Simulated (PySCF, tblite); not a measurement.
# C₈H₅N: diradical character

What do calculations give for the diradical character of C₈H₅N (`C#Cc1cccc([N])c1`)?

Computed with tblite 0.8.0 and PySCF 2.14.0 and routines of our own; the level stands in each step. Atoms count from 0.

### Step 1. The system as given

14 atoms, charge 0, high-spin multiplicity 3; geometry from: distance geometry.

### Step 2. Optimising the geometry with GFN2-xTB, multiplicity 3

Job settings and geometry (Å):

```
{"job": {"kind": "relax", "method": "GFN2-xTB"}, "charge": 0, "multiplicity": 3}
N     -1.932000     2.428100    -0.809000
C     -1.290400     1.224800    -0.397200
C      0.102500     1.103700    -0.398500
C      0.690400    -0.076200     0.006600
C      2.123000    -0.176900    -0.003300
C      3.345300    -0.247200    -0.026400
C     -0.027500    -1.178000     0.425800
C     -1.421800    -1.057400     0.427400
C     -2.008700     0.123700     0.021800
H      0.676700     1.961200    -0.725300
H      4.407900    -0.290200    -0.048200
H      0.449700    -2.098300     0.741200
H     -2.027200    -1.904700     0.751500
H     -3.088000     0.187400     0.033600
```

Launch:

```sh
$ OMP_NUM_THREADS=1 python exch_run.py task.json out
```

One launch serves the whole session: the jobs run in the order shown.

The program printed:

```text
step      E/eV     max force
  0    -608.27877    4.548
  1    -608.65265    3.528
  2    -608.59014    4.927
  3    -608.73438    0.738
  4    -608.75114    0.424
  5    -608.76666    0.430
  6    -608.77968    0.124
  7    -608.78072    0.086
  8    -608.78224    0.113
  9    -608.78284    0.081
 10    -608.78308    0.026
 11    -608.78314    0.021
 12    -608.78319    0.020
```

Relaxation path: (the energy doesn't fall at every step)

```
step  energy from step 0 (eV)  largest force (eV/Å)
   0                   0.0000                4.5485
   1                  -0.3739                3.5275
   2                  -0.3114                4.9274
   3                  -0.4556                0.7384
   4                  -0.4724                0.4236
   5                  -0.4879                0.4300
   6                  -0.5009                0.1241
   7                  -0.5019                0.0863
   8                  -0.5035                0.1134
   9                  -0.5041                0.0808
  10                  -0.5043                0.0257
  11                  -0.5044                0.0214
  12                  -0.5044                0.0200
```

Close pairs (by a distance rule), those that changed most:

```
  bond  before (Å)  after (Å)  change (Å)
 N0–C1       1.424      1.269      -0.156
 C1–C8       1.380      1.446      +0.066
 C1–C2       1.398      1.442      +0.044
 C4–C5       1.225      1.200      -0.025
 C3–C6       1.380      1.405      +0.024
 C3–C4       1.436      1.418      -0.018
C5–H10       1.064      1.049      -0.015
 C7–C8       1.380      1.367      -0.013
```

The next job starts from the end point, and lists it.

### Step 3. Geometry optimisation at PBE0-D3(BJ)/def2-SVP, multiplicity 3

Job settings and geometry (Å):

```
{"job": {"kind": "geom", "xc": "PBE0", "basis": "def2-SVP", "d3": "d3bj", "grid": 1, "mult": 3}, "charge": 0, "multiplicity": 3}
N     -1.871322     2.322695    -0.785218
C     -1.306278     1.249182    -0.413509
C      0.129097     1.109546    -0.404407
C      0.728212    -0.062348    -0.003271
C      2.143095    -0.159164    -0.016807
C      3.340144    -0.239232    -0.033775
C     -0.046451    -1.155923     0.416987
C     -1.434368    -1.048935     0.427202
C     -2.062116     0.097916     0.027955
H      0.716017     1.956546    -0.723788
H      4.386940    -0.304884    -0.049341
H      0.441514    -2.066668     0.727650
H     -2.029921    -1.888595     0.757717
H     -3.136021     0.188919     0.028275
```

The program printed:

```text
step   0  E = -361.76540170  max force = 0.048191
step   1  E = -361.76934634  max force = 0.017124
step   2  E = -361.76978095  max force = 0.007376
step   3  E = -361.77007074  max force = 0.004395
step   4  E = -361.76999508  max force = 0.004410
step   5  E = -361.77012941  max force = 0.001642
step   6  E = -361.77014370  max force = 0.000372
optimisation converged
```

It took 4.3 min on 1 thread of AMD EPYC, shared host; peak memory 0.63 GiB.

The steps of the relaxation: (the energy doesn't fall at every step)

```
step  energy from step 0 (eV)  largest force component (eV/Å)
   0                   0.0000                          2.4781
   1                  -0.1073                          0.8806
   2                  -0.1192                          0.3793
   3                  -0.1271                          0.2260
   4                  -0.1250                          0.2268
   5                  -0.1286                          0.0844
   6                  -0.1290                          0.0191
```

Distances of close pairs at the start and the end, largest changes first:

```
  bond  before (Å)  after (Å)  change (Å)
 N0–C1       1.269      1.325      +0.057
C5–H10       1.049      1.075      +0.026
 C2–C3       1.376      1.394      +0.018
 C7–C8       1.367      1.383      +0.016
 C1–C8       1.446      1.430      -0.016
 C1–C2       1.442      1.427      -0.015
C8–H13       1.078      1.091      +0.014
 C4–C5       1.200      1.213      +0.013
```

The next job starts from the end point, and lists it.

```
                       at the end point  value
point group (found at 0.08 Å tolerance)     Cs
                      dipole moment (D)    n/a
                                   ⟨S²⟩  2.079
```

### Step 4. Relaxing the molecule at PBE0-D3(BJ)/def2-SVP, multiplicity 1 (broken symmetry allowed)

Job settings and geometry (Å):

```
{"job": {"kind": "geom", "xc": "PBE0", "basis": "def2-SVP", "d3": "d3bj", "grid": 1, "mult": 1, "from_first": true, "bs": true}, "charge": 0, "multiplicity": 1}
N     -1.900684     2.353349    -0.789943
C     -1.307203     1.232567    -0.404570
C      0.115829     1.123405    -0.412991
C      0.738385    -0.056107    -0.007597
C      2.163806    -0.161928    -0.017529
C      3.372900    -0.256138    -0.024991
C     -0.050288    -1.149671     0.414145
C     -1.444740    -1.053740     0.426527
C     -2.079670     0.108918     0.027643
H      0.707891     1.978195    -0.742056
H      4.444350    -0.337353    -0.031854
H      0.444588    -2.069364     0.730081
H     -2.039150    -1.909101     0.755930
H     -3.167473     0.196023     0.032876
```

The program printed:

```text
step   0  E = -361.75543415  max force = 0.016037
step   1  E = -361.75579171  max force = 0.008853
step   2  E = -361.75584380  max force = 0.004490
step   3  E = -361.75589047  max force = 0.000530
step   4  E = -361.75588390  max force = 0.001322
step   5  E = -361.75589352  max force = 0.000352
optimisation converged
```

Run time: 4 min. Hardware: 1 thread of AMD EPYC, shared host; peak memory 0.64 GiB.

Along the way:

```
step  energy from step 0 (eV)  largest force component (eV/Å)
   0                   0.0000                          0.8247
   1                  -0.0097                          0.4552
   2                  -0.0111                          0.2309
   3                  -0.0124                          0.0273
   4                  -0.0122                          0.0680
   5                  -0.0125                          0.0181
```

Close pairs (by a distance rule), those that changed most:

```
  bond  before (Å)  after (Å)  change (Å)
 N0–C1       1.325      1.304      -0.021
 C1–C2       1.427      1.439      +0.012
 C1–C8       1.430      1.442      +0.012
 C2–C3       1.394      1.389      -0.005
 C7–C8       1.383      1.379      -0.005
 C3–C6       1.413      1.416      +0.004
 C6–C7       1.398      1.401      +0.004
C8–H13       1.091      1.091      -0.000
```

The end geometry:

```xyz
14

N    -1.89301    2.34461   -0.78613
C    -1.31116    1.24081   -0.40709
C     0.12343    1.12604   -0.41386
C     0.73968   -0.05141   -0.00943
C     2.16507   -0.16117   -0.01775
C     3.37368   -0.26017   -0.02288
C    -0.05102   -1.14811    0.41297
C    -1.44896   -1.05130    0.42509
C    -2.08649    0.10544    0.02891
H     0.71420    1.98144   -0.74267
H     4.44483   -0.34511   -0.02825
H     0.44366   -2.06781    0.72857
H    -2.04149   -1.90806    0.75456
H    -3.17388    0.19387    0.03363
```

```
                       at the end point  value
point group (found at 0.08 Å tolerance)     Cs
                      dipole moment (D)    n/a
                                   ⟨S²⟩  1.060
```

### Step 5. Diradical character: CASSCF and SC-NEVPT2/def2-SVP (2,2), geometry of multiplicity 3

The job, as its differences from that of step 4:

```diff
@@ -1,2 +1,2 @@
-{"job": {"kind": "geom", "xc": "PBE0", "basis": "def2-SVP", "d3": "d3bj", "grid": 1, "mult": 1, "from_first": true, "bs": true}, "charge": 0, "multiplicity": 1}
+{"job": {"kind": "cas", "basis": "def2-SVP", "active": "magnetic"}, "charge": 0, "high_spin_multiplicity": 3}
 N     -1.900684     2.353349    -0.789943
```

With the program's defaults for keys left out, this is: CASSCF and SC-NEVPT2/def2-SVP spin states, gas phase.

The program printed:

```text
start orbitals: natural orbitals of the high-spin HF determinant (converged)
active space: 2 electrons in 2 orbitals, 29 closed; orbitals optimised for multiplicities 3 1
macro   0  E = -359.8716881875  dE =  0.000e+00  |g| = 1.392e-01
macro   1  E = -359.8754421385  dE = -3.754e-03  |g| = 4.775e-02
macro   2  E = -359.8764338859  dE = -9.917e-04  |g| = 2.947e-02
macro   3  E = -359.8769527726  dE = -5.189e-04  |g| = 3.289e-02
macro   4  E = -359.8777519576  dE = -7.992e-04  |g| = 3.475e-02
macro   5  E = -359.8780415365  dE = -2.896e-04  |g| = 1.879e-02
macro   6  E = -359.8781853966  dE = -1.439e-04  |g| = 1.015e-02
macro   7  E = -359.8782009319  dE = -1.554e-05  |g| = 6.270e-03
macro   8  E = -359.8782093467  dE = -8.415e-06  |g| = 2.799e-03
macro   9  E = -359.8782108114  dE = -1.465e-06  |g| = 1.404e-03
macro  10  E = -359.8782110269  dE = -2.155e-07  |g| = 4.426e-04
macro  11  E = -359.8782110585  dE = -3.164e-08  |g| = 1.721e-04
CASSCF converged, mean energy = -359.8782110585
2S+1 = 3  root 0  E(CAS) = -359.90349078  E(NEVPT2) = -361.03669494  occupations 1.000 1.000
2S+1 = 1  root 0  E(CAS) = -359.85293134  E(NEVPT2) = -360.98841303  occupations 1.000 1.000
2S+1 = 1  root 1  E(CAS) = -359.84084080  E(NEVPT2) = -360.98697970  occupations 1.408 0.592
2S+1 = 1  root 2  E(CAS) = -359.78545958  E(NEVPT2) = -360.93274979  occupations 1.408 0.592
D(spin-spin) = 1.1927 cm-1, E/D = 0.004
D(spin-orbit) = 0.1405 cm-1, D(total) = 1.3332 cm-1, E/D = 0.004
```

Run time: 31 s. Hardware: 1 thread of AMD EPYC, shared host; peak memory 0.49 GiB.

From this job:

```
                   quantity          value
                 J (CASSCF)      5548 cm⁻¹
                 J (NEVPT2)      5298 cm⁻¹
low less high spin (NEVPT2)  30.3 kcal/mol
         diradical index y0           1.00
               zero-field D     1.333 cm⁻¹
```

Mulliken spin populations of the high-spin state:

N0 1.69; C1 0.03; C2 0.10; C3 0.00; C4 0.00; C5 0.00; C6 0.06; C7 0.00; C8 0.10; H9 0.00; H10 0.00; H11 0.00; H12 0.00; H13 0.00

### Step 6. Diradical character: CASSCF and SC-NEVPT2/def2-SVP (8,8), geometry of multiplicity 3

The job, as its differences from that of step 5:

```diff
@@ -1,2 +1,2 @@
-{"job": {"kind": "cas", "basis": "def2-SVP", "active": "magnetic"}, "charge": 0, "high_spin_multiplicity": 3}
+{"job": {"kind": "cas", "basis": "def2-SVP", "active": "natural", "max": 8}, "charge": 0, "high_spin_multiplicity": 3}
 N     -1.900684     2.353349    -0.789943
```

Method: CASSCF and SC-NEVPT2/def2-SVP spin states, gas phase.

The program printed:

```text
start orbitals: natural orbitals of the high-spin HF determinant (converged)
active space: 8 electrons in 8 orbitals, 26 closed; orbitals optimised for multiplicities 3 1
macro   0  E = -359.9584326890  dE =  0.000e+00  |g| = 7.116e-02
macro   1  E = -359.9660890204  dE = -7.656e-03  |g| = 3.316e-02
macro   2  E = -359.9720043681  dE = -5.915e-03  |g| = 6.188e-02
macro   3  E = -359.9736495967  dE = -1.645e-03  |g| = 4.828e-02
macro   4  E = -359.9749883372  dE = -1.339e-03  |g| = 1.708e-02
macro   5  E = -359.9750655652  dE = -7.723e-05  |g| = 6.486e-03
macro   6  E = -359.9750745777  dE = -9.012e-06  |g| = 2.381e-03
macro   7  E = -359.9750758875  dE = -1.310e-06  |g| = 1.566e-03
macro   8  E = -359.9750764310  dE = -5.434e-07  |g| = 1.075e-03
macro   9  E = -359.9750766702  dE = -2.393e-07  |g| = 5.977e-04
macro  10  E = -359.9750767263  dE = -5.601e-08  |g| = 2.468e-04
CASSCF converged, mean energy = -359.9750767263
2S+1 = 3  root 0  E(CAS) = -359.99201523  E(NEVPT2) = -361.04004723  occupations 1.952 1.888 1.882 1.002 1.000 0.119 0.113 0.044
2S+1 = 3  root 1  E(CAS) = -359.87199965  occupations 1.905 1.875 1.350 1.207 1.000 0.450 0.135 0.076
2S+1 = 1  root 0  E(CAS) = -359.95813822  E(NEVPT2) = -361.00574551  occupations 1.944 1.891 1.877 1.005 1.000 0.123 0.110 0.050
2S+1 = 1  root 1  E(CAS) = -359.91771045  occupations 1.958 1.900 1.897 1.454 0.571 0.099 0.085 0.035
2S+1 = 1  root 2  E(CAS) = -359.86847464  occupations 1.915 1.876 1.319 1.256 1.000 0.433 0.130 0.071
D(spin-spin) = 1.0759 cm-1, E/D = 0.011
D(spin-orbit) = 0.0088 cm-1, D(total) = 1.0846 cm-1, E/D = 0.011
```

Wall time 22 s (1 thread of AMD EPYC, shared host); peak memory 0.43 GiB.

Key values:

```
                   quantity          value
                 J (CASSCF)      3718 cm⁻¹
                 J (NEVPT2)      3764 cm⁻¹
low less high spin (NEVPT2)  21.5 kcal/mol
         diradical index y0           1.00
               zero-field D     1.085 cm⁻¹
```

### Step 7. Diradical character: B3LYP/def2-SVP, geometry of multiplicity 3

The job, as its differences from that of step 6:

```diff
@@ -1,2 +1,2 @@
-{"job": {"kind": "cas", "basis": "def2-SVP", "active": "natural", "max": 8}, "charge": 0, "high_spin_multiplicity": 3}
+{"job": {"kind": "bs", "xc": "B3LYP", "basis": "def2-SVP", "rks": true, "grid": 1}, "charge": 0, "high_spin_multiplicity": 3}
 N     -1.900684     2.353349    -0.789943
```

With the program's defaults for keys left out, this is: B3LYP/def2-SVP high-spin, broken-symmetry and restricted single points, gas phase.

The program printed:

```text
high-spin state, multiplicity 3
final grid: 58920 points
cycle   1  E = -362.1717420637  dE = -6.102e-02  |g| = 8.657e-02  |ddm| = 1.455e+00
cycle   2  E = -362.1802403922  dE = -8.498e-03  |g| = 7.348e-02  |ddm| = 2.428e-01
cycle   3  E = -362.1840272447  dE = -3.787e-03  |g| = 3.968e-02  |ddm| = 1.295e-01
cycle   4  E = -362.1854825850  dE = -1.455e-03  |g| = 3.254e-02  |ddm| = 7.348e-02
cycle   5  E = -362.1871915162  dE = -1.709e-03  |g| = 1.261e-02  |ddm| = 9.858e-02
cycle   6  E = -362.1873935917  dE = -2.021e-04  |g| = 6.526e-03  |ddm| = 3.187e-02
cycle   7  E = -362.1874534234  dE = -5.983e-05  |g| = 2.376e-03  |ddm| = 1.680e-02
cycle   8  E = -362.1874697749  dE = -1.635e-05  |g| = 1.399e-03  |ddm| = 1.119e-02
cycle   9  E = -362.1874720575  dE = -2.283e-06  |g| = 4.405e-04  |ddm| = 3.479e-03
cycle  10  E = -362.1874723830  dE = -3.255e-07  |g| = 2.769e-04  |ddm| = 1.418e-03
cycle  11  E = -362.1874724517  dE = -6.872e-08  |g| = 1.453e-04  |ddm| = 5.551e-04
cycle  12  E = -362.1874724888  dE = -3.710e-08  |g| = 7.958e-05  |ddm| = 4.252e-04
cycle  13  E = -362.1874724950  dE = -6.203e-09  |g| = 5.044e-05  |ddm| = 1.863e-04
converged SCF energy = -362.1874724950

broken-symmetry state, M_S = 0, start: spins of the second site flipped
final grid: 58920 points
cycle   1  E = -362.1730691018  dE = -4.293e-03  |g| = 1.546e-02  |ddm| = 1.370e-01
cycle   2  E = -362.1736393636  dE = -5.703e-04  |g| = 1.353e-02  |ddm| = 5.383e-02
cycle   3  E = -362.1737989214  dE = -1.596e-04  |g| = 1.143e-02  |ddm| = 2.895e-02
cycle   4  E = -362.1740131196  dE = -2.142e-04  |g| = 4.841e-03  |ddm| = 3.208e-02
cycle   5  E = -362.1740441234  dE = -3.100e-05  |g| = 4.232e-03  |ddm| = 1.284e-02
cycle   6  E = -362.1740646735  dE = -2.055e-05  |g| = 1.510e-03  |ddm| = 1.047e-02
cycle   7  E = -362.1740678749  dE = -3.201e-06  |g| = 5.629e-04  |ddm| = 4.311e-03
cycle   8  E = -362.1740684979  dE = -6.230e-07  |g| = 4.504e-04  |ddm| = 1.822e-03
cycle   9  E = -362.1740689010  dE = -4.031e-07  |g| = 2.386e-04  |ddm| = 1.324e-03
cycle  10  E = -362.1740691013  dE = -2.003e-07  |g| = 1.666e-04  |ddm| = 9.734e-04
cycle  11  E = -362.1740692803  dE = -1.790e-07  |g| = 1.261e-04  |ddm| = 1.079e-03
cycle  12  E = -362.1740694110  dE = -1.306e-07  |g| = 1.107e-04  |ddm| = 9.598e-04
cycle  13  E = -362.1740695623  dE = -1.514e-07  |g| = 8.904e-05  |ddm| = 1.357e-03
cycle  14  E = -362.1740696790  dE = -1.167e-07  |g| = 6.813e-05  |ddm| = 1.412e-03
cycle  15  E = -362.1740697408  dE = -6.180e-08  |g| = 6.580e-05  |ddm| = 1.097e-03
cycle  16  E = -362.1740697784  dE = -3.757e-08  |g| = 3.630e-05  |ddm| = 1.074e-03
cycle  17  E = -362.1740697886  dE = -1.016e-08  |g| = 2.374e-05  |ddm| = 5.763e-04
cycle  18  E = -362.1740697911  dE = -2.538e-09  |g| = 1.061e-05  |ddm| = 2.976e-04
converged SCF energy = -362.1740697911

<S^2> high spin = 2.0559, broken symmetry = 1.0396
E(HS) - E(BS) = -2941.55 cm-1
J_noodleman = 2941.55 cm-1
J_unprojected = 1470.78 cm-1
J_yamaguchi = 2894.42 cm-1

restricted closed-shell singlet
final grid: 58920 points
cycle   1  E = -361.2863043161  dE =  8.163e-01  |g| = 1.496e+00  |ddm| = 2.588e+00
cycle   2  E = -356.9634062223  dE =  4.323e+00  |g| = 4.001e+00  |ddm| = 5.576e+00
cycle   3  E = -361.3321419137  dE = -4.369e+00  |g| = 1.597e+00  |ddm| = 4.157e+00
cycle   4  E = -361.9259637721  dE = -5.938e-01  |g| = 7.645e-01  |ddm| = 1.328e+00
cycle   5  E = -362.0867623023  dE = -1.608e-01  |g| = 3.946e-01  |ddm| = 8.920e-01
cycle   6  E = -362.1164609403  dE = -2.970e-02  |g| = 2.367e-01  |ddm| = 6.581e-01
cycle   7  E = -362.1293770509  dE = -1.292e-02  |g| = 7.545e-02  |ddm| = 2.712e-01
cycle   8  E = -362.1302976392  dE = -9.206e-04  |g| = 4.390e-02  |ddm| = 1.086e-01
cycle   9  E = -362.1308467074  dE = -5.491e-04  |g| = 1.003e-02  |ddm| = 4.835e-02
cycle  10  E = -362.1308739967  dE = -2.729e-05  |g| = 3.946e-03  |ddm| = 2.728e-02
cycle  11  E = -362.1308778130  dE = -3.816e-06  |g| = 7.581e-04  |ddm| = 7.247e-03
cycle  12  E = -362.1308780280  dE = -2.150e-07  |g| = 2.044e-04  |ddm| = 1.823e-03
cycle  13  E = -362.1308780582  dE = -3.024e-08  |g| = 1.121e-04  |ddm| = 7.701e-04
cycle  14  E = -362.1308780906  dE = -3.238e-08  |g| = 7.986e-05  |ddm| = 8.561e-04
cycle  15  E = -362.1308780989  dE = -8.233e-09  |g| = 7.886e-05  |ddm| = 2.085e-04
converged SCF energy = -362.1308780989
```

Run time: 67 s. Hardware: 1 thread of AMD EPYC, shared host; peak memory 0.58 GiB.

From this job:

```
                                                                           quantity          value
                                                                      J (Yamaguchi)      2894 cm⁻¹
                                                      low less high spin, projected  17.0 kcal/mol
closed shell less high spin (no spin gap: the broken-symmetry state lies far lower)  35.5 kcal/mol
```

(Part 1 of 3 ends here.)
